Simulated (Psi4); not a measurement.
# InCl2O (SMILES [O][In]([Cl])[Cl]) at UTPSS/def2-SVPD (core potential)

Aim: the vertical electron affinity of InCl2O at UTPSS/def2-SVPD (core potential), from 2 runs. 

The results are computed with Psi4 1.11.

13 further runs of the same task are left out: 10 that didn't finish, 3 set aside as unsound or not needed.

## 1. The structure to begin with

InCl2O: 4 atoms, total charge 0, spin state doublet. As SMILES, `[O][In]([Cl])[Cl]`. The coordinates come from a PBE0-D4/def2-TZVP relaxation.

Bond lengths: O1–In2 1.989 Å, In2–Cl3 2.293 Å, In2–Cl4 2.293 Å. Angles: O1–In2–Cl3 119.2°, O1–In2–Cl4 119.2°, Cl3–In2–Cl4 121.6°.

## 2. Energy and forces at UTPSS/def2-SVPD (core potential)

Input file job.json:

```json
{
  "schema_name": "qcschema_input",
  "schema_version": 1,
  "molecule": {
    "schema_name": "qcschema_molecule",
    "schema_version": 2,
    "symbols": ["O", "In", "Cl", "Cl"],
    "geometry": [1.14574095, 1.91618229, 3.15130729, 0.05990432, 0.03023562, 0.08579357, 1.40142089, -4.05346254, -0.46903002, -2.50218636, 1.99309414, -2.80662124],
    "molecular_charge": 0,
    "molecular_multiplicity": 2,
    "fix_symmetry": "c1"
  },
  "driver": "gradient",
  "model": {
    "method": "tpss",
    "basis": "def2-SVPD"
  },
  "keywords": {
    "reference": "uks",
    "puream": true,
    "e_convergence": 1e-09,
    "d_convergence": 1e-08,
    "scf_type": "pk",
    "dft_radial_points": 99,
    "dft_spherical_points": 590,
    "maxiter": 100,
    "scf_properties": ["MAYER_INDICES", "DIPOLE", "QUADRUPOLE"]
  }
}
```

The run is started by

```bash
$ psi4 --qcschema job.json -n 1 --memory 2200MB
```

stdout:

```text
[...]
    !!!  WARNING: ECP capability is in beta. Please check occupations closely.  !!!
[...]
  Running in c1 symmetry.
[...]
  Nuclear repulsion =  286.555074981075961
[...]
  Multiplicity = 2
[...]
  Nalpha       = 32
  Nbeta        = 31
[...]
    Number of basis functions: 109
[...]
   @UKS iter   1: -1184.56281177206006   -1.86407e-01   1.06553e-02 DIIS/ADIIS
[...]
   @UKS iter  21: -1185.42288258459939   -2.95586e-12   2.95876e-09 DIIS
[...]
   @S^2 Observed:                7.549464926E-01
[...]
    Orbital Energies [Eh]
    ---------------------
    Alpha Occupied:
       1A   -100.998074     2A   -100.998058     3A    -18.984657
       4A     -9.268735     5A     -9.268721     6A     -7.053791
       7A     -7.053777     8A     -7.046618     9A     -7.046609
      10A     -7.045955    11A     -7.045945    12A     -4.588146
      13A     -3.025257    14A     -3.020187    15A     -3.017687
      16A     -0.913016    17A     -0.806534    18A     -0.804583
      19A     -0.768638    20A     -0.766293    21A     -0.753855
      22A     -0.737644    23A     -0.732222    24A     -0.432814
      25A     -0.386478    26A     -0.351862    27A     -0.350624
      28A     -0.327930    29A     -0.311626    30A     -0.309008
      31A     -0.307728    32A     -0.306488
[...]
  @UKS Final Energy: -1185.42288258459939
   => Energetics <=
    Nuclear Repulsion Energy =            286.5550749810759612
    One-Electron Energy =               -2279.1741501031747248
    Two-Electron Energy =                 888.9303975855809767
    DFT Exchange-Correlation Energy =     -81.7342050480814635
    Empirical Dispersion Energy =           0.0000000000000000
    VV10 Nonlocal Energy =                  0.0000000000000000
    Total Energy =                      -1185.4228825845993924
[...]
 Multipole Moments:
 ------------------------------------------------------------------------------------
     Multipole            Electronic (a.u.)      Nuclear  (a.u.)        Total (a.u.)
 ------------------------------------------------------------------------------------
 L = 1.  Multiply by 2.5417464519 to convert [e a0] to [Debye]
 Dipole X            :          4.0972739           -4.1223022           -0.0250283
 Dipole Y            :          7.1220369           -7.1651270           -0.0430901
 Dipole Z            :         11.5758729          -11.6460658           -0.0701929
 Magnitude           :                                                    0.0860826
 L = 2.  Multiply by 1.3450342976 to convert [e a0^2] to [Debye ang]
 Quadrupole XX       :       -189.3154450          149.5798439          -39.7356012
 Quadrupole XY       :        166.9335435         -165.7884625            1.1450809
[...]
  -Total Gradient:
     Atom            X                  Y                   Z
    ------   -----------------  -----------------  -----------------
       1       -0.004847513559    -0.008421145255    -0.013688446065
       2       -0.000217681349    -0.000353367826    -0.000595584438
       3       -0.005403167722     0.016647119123     0.002368010335
       4        0.010450865298    -0.007902870512     0.011866846989
[...]
```

The result, in JSON:

```text
{
 "driver": "gradient",
 "model": {
  "method": "tpss",
  "basis": "def2-SVPD"
 },
 "success": true,
 "return_result": [-0.004847513559088766, -0.008421145254631099, -0.013688446065207222, -0.000217681348576481, -0.0003533678258766035, -0.0005955844380759814, -0.005403167721794631, 0.016647119123152615, 0.0023680103354202023, 0.010450865298035891, -0.007902870512191254, 0.011866846989278701],
 "properties": {
  "calcinfo_nbasis": 109,
  "calcinfo_nmo": 109,
  "calcinfo_nalpha": 32,
  "calcinfo_nbeta": 31,
  "calcinfo_natom": 4,
  "nuclear_repulsion_energy": 286.55507498107596,
  "return_energy": -1185.4228825845994,
  "return_gradient": [-0.004847513559088766, -0.008421145254631099, -0.013688446065207222, -0.000217681348576481, -0.0003533678258766035, -0.0005955844380759814, -0.005403167721794631, 0.016647119123152615, 0.0023680103354202023, 0.010450865298035891, -0.007902870512191254, 0.011866846989278701],
  "scf_one_electron_energy": -2279.1741501031747,
  "scf_two_electron_energy": 888.930397585581,
  "scf_xc_energy": -81.73420504808146,
  "scf_dipole_moment": [-0.025028299857828173, -0.043090111103258444, -0.07019292477233208],
  "scf_total_energy": -1185.4228825845994,
  "scf_total_gradient": [-0.004847513559088766, -0.008421145254631099, -0.013688446065207222, -0.000217681348576481, -0.0003533678258766035, -0.0005955844380759814, -0.005403167721794631, 0.016647119123152615, 0.0023680103354202023, 0.010450865298035891, -0.007902870512191254, 0.011866846989278701],
  "scf_iterations": 21
 }
}
```

Run time: 1.8 min. Hardware: 1 thread of Intel Xeon Platinum 8259CL at 2.50GHz (Skylake/Cascade Lake), shared host; peak memory 0.94 GiB.

## 3. The singlet anion

Input file cl2ino.xyz:

```xyz
4
Cl2InO
O      0.606300     1.014000     1.667600
In     0.031700     0.016000     0.045400
Cl     0.741600    -2.145000    -0.248200
Cl    -1.324100     1.054700    -1.485200
```

Input file run.py:

```python
import psi4

psi4.set_memory(2200000000)
psi4.set_num_threads(1)
psi4.core.set_output_file('psi4.out', False)

with open('cl2ino.xyz') as f:
    atoms = ''.join(f.readlines()[2:])
molecule = psi4.geometry('-1 1\n' + atoms + 'symmetry c1\nno_reorient\nno_com')

psi4.set_options({
    'reference': 'rks',
    'puream': True,
    'e_convergence': 1e-09,
    'd_convergence': 1e-08,
    'scf_type': 'pk',
    'dft_radial_points': 99,
    'dft_spherical_points': 590,
})

E, wfn = psi4.gradient('tpss/def2-SVPD', molecule=molecule, return_wfn=True)
psi4.oeprop(wfn, 'QUADRUPOLE', 'WIBERG_LOWDIN_INDICES', 'LOWDIN_CHARGES', title='TPSS')
print('gradient / Eh bohr^-1')
print(E.np.round(6))
print(f'energy = {wfn.energy():.10f} Eh')
for k, v in sorted(psi4.core.scalar_variables().items()):
    print(f'{k:45s} {v:18.10f}')
```

The run is started by

```bash
$ python run.py
```

psi4.out:

```text
[...]
    !!!  WARNING: ECP capability is in beta. Please check occupations closely.  !!!
[...]
  Running in c1 symmetry.
[...]
  Nuclear repulsion =  286.555074893542837
[...]
  Multiplicity = 1
[...]
  Nalpha       = 32
  Nbeta        = 32
[...]
    Number of basis functions: 109
[...]
   @RKS iter   1: -1184.79814604037688   -4.16931e-01   1.08446e-02 ADIIS/DIIS
[...]
   @RKS iter  15: -1185.54248694699254   -2.50111e-12   3.88208e-09 DIIS
[...]
    Orbital Energies [Eh]
    ---------------------
    Doubly Occupied:
       1A   -100.816279     2A   -100.816263     3A    -18.662809
       4A     -9.087873     5A     -9.087859     6A     -6.871496
       7A     -6.871479     8A     -6.866357     9A     -6.866347
      10A     -6.865710    11A     -6.865700    12A     -4.362308
      13A     -2.799184    14A     -2.794932    15A     -2.790309
      16A     -0.613839    17A     -0.610566    18A     -0.599441
      19A     -0.544431    20A     -0.539555    21A     -0.532603
      22A     -0.522903    23A     -0.503637    24A     -0.238558
      25A     -0.179963    26A     -0.151906    27A     -0.146783
      28A     -0.140681    29A     -0.136501    30A     -0.070110
      31A     -0.020219    32A     -0.008971
[...]
  @RKS Final Energy: -1185.54248694699254
   => Energetics <=
    Nuclear Repulsion Energy =            286.5550748935428373
    One-Electron Energy =               -2292.4296994296705634
    Two-Electron Energy =                 902.3038753358875965
    DFT Exchange-Correlation Energy =     -81.9717377467525665
    Empirical Dispersion Energy =           0.0000000000000000
    VV10 Nonlocal Energy =                  0.0000000000000000
    Total Energy =                      -1185.5424869469925397
[...]
  -Total Gradient:
     Atom            X                  Y                   Z
    ------   -----------------  -----------------  -----------------
       1        0.006138495478     0.010658914414     0.017325852078
       2       -0.022157087798    -0.038464237361    -0.062543455321
       3       -0.009402586796     0.040841269076     0.012160602109
       4        0.025403977835    -0.013065699133     0.033008661392
[...]
 Multipole Moments:
 ------------------------------------------------------------------------------------
     Multipole            Electronic (a.u.)      Nuclear  (a.u.)        Total (a.u.)
 ------------------------------------------------------------------------------------
 L = 1.  Multiply by 2.5417464519 to convert [e a0] to [Debye]
 Dipole X            :          7.8627948           -8.2890947           -0.4262999
 Dipole Y            :         18.3957364          -19.0618564           -0.6661200
 Dipole Z            :         27.5543429          -28.6739483           -1.1196054
 Magnitude           :                                                    1.3707530
 L = 2.  Multiply by 1.3450342976 to convert [e a0^2] to [Debye ang]
 Quadrupole XX       :       -196.3367445          150.4007287          -45.9360158
 Quadrupole XY       :        166.2994036         -163.7492772            2.5501264
[...]
```

On the terminal:

```text
gradient / Eh bohr^-1
[[ 0.006138  0.010659  0.017326]
 [-0.022157 -0.038464 -0.062543]
 [-0.009403  0.040841  0.012161]
 [ 0.025404 -0.013066  0.033009]]
energy = -1185.5424869470 Eh
CURRENT ENERGY                                  -1185.5424869470
CURRENT REFERENCE ENERGY                        -1185.5424869470
DD SOLVATION ENERGY                                 0.0000000000
DFT FUNCTIONAL TOTAL ENERGY                     -1185.5424869470
DFT TOTAL ENERGY                                -1185.5424869470
DFT VV10 ENERGY                                     0.0000000000
DFT XC ENERGY                                     -81.9717377468
GRID ELECTRONS ALPHA                               32.0000002637
GRID ELECTRONS BETA                                32.0000002637
GRID ELECTRONS TOTAL                               64.0000005273
NUCLEAR REPULSION ENERGY                          286.5550748935
ONE-ELECTRON ENERGY                             -2292.4296994297
PCM POLARIZATION ENERGY                             0.0000000000
PE ENERGY                                           0.0000000000
SCF ITERATION ENERGY                            -1185.5424869470
SCF ITERATIONS                                     15.0000000000
SCF TOTAL ENERGY                                -1185.5424869470
TWO-ELECTRON ENERGY                               902.3038753359
XC GRID RADIAL POINTS                              99.0000000000
XC GRID SPHERICAL POINTS                          590.0000000000
XC GRID TOTAL POINTS                           225605.0000000000
```

Wall time 60 s (1 thread of Intel Xeon Platinum 8259CL at 2.50GHz (Skylake/Cascade Lake), shared host); peak memory 0.94 GiB.

## 4. What came out

At UTPSS/def2-SVPD (core potential):

| quantity | value |
| --- | --- |
| doublet InCl2O: total energy | -1185.42288 Eh |
| doublet InCl2O: dipole moment | 0.22 D |
| doublet InCl2O: HOMO energy (highest over α and β) | -7.82 eV |
| doublet InCl2O: LUMO energy (lowest over α and β) | -6.31 eV |
| doublet InCl2O: ⟨S²⟩ | 0.755 |
| doublet InCl2O: largest force on an atom | 0.909 eV/Å |
| singlet anion: total energy | -1185.54249 Eh |
| singlet anion: HOMO energy | -0.24 eV |
| singlet anion: LUMO energy | 1.64 eV |
| singlet anion: HOMO–LUMO gap (to an unbound level, set by the basis) | 1.88 eV |
| singlet anion: largest force on an atom | 3.944 eV/Å |
| vertical electron affinity (to the singlet anion) | 3.255 eV |

At fixed nuclei the extra electron is bound by 3.25 eV (314 kJ/mol). The largest force (doublet InCl2O) is 0.91 eV/Å: the shape isn't a stationary point for this species at this level.
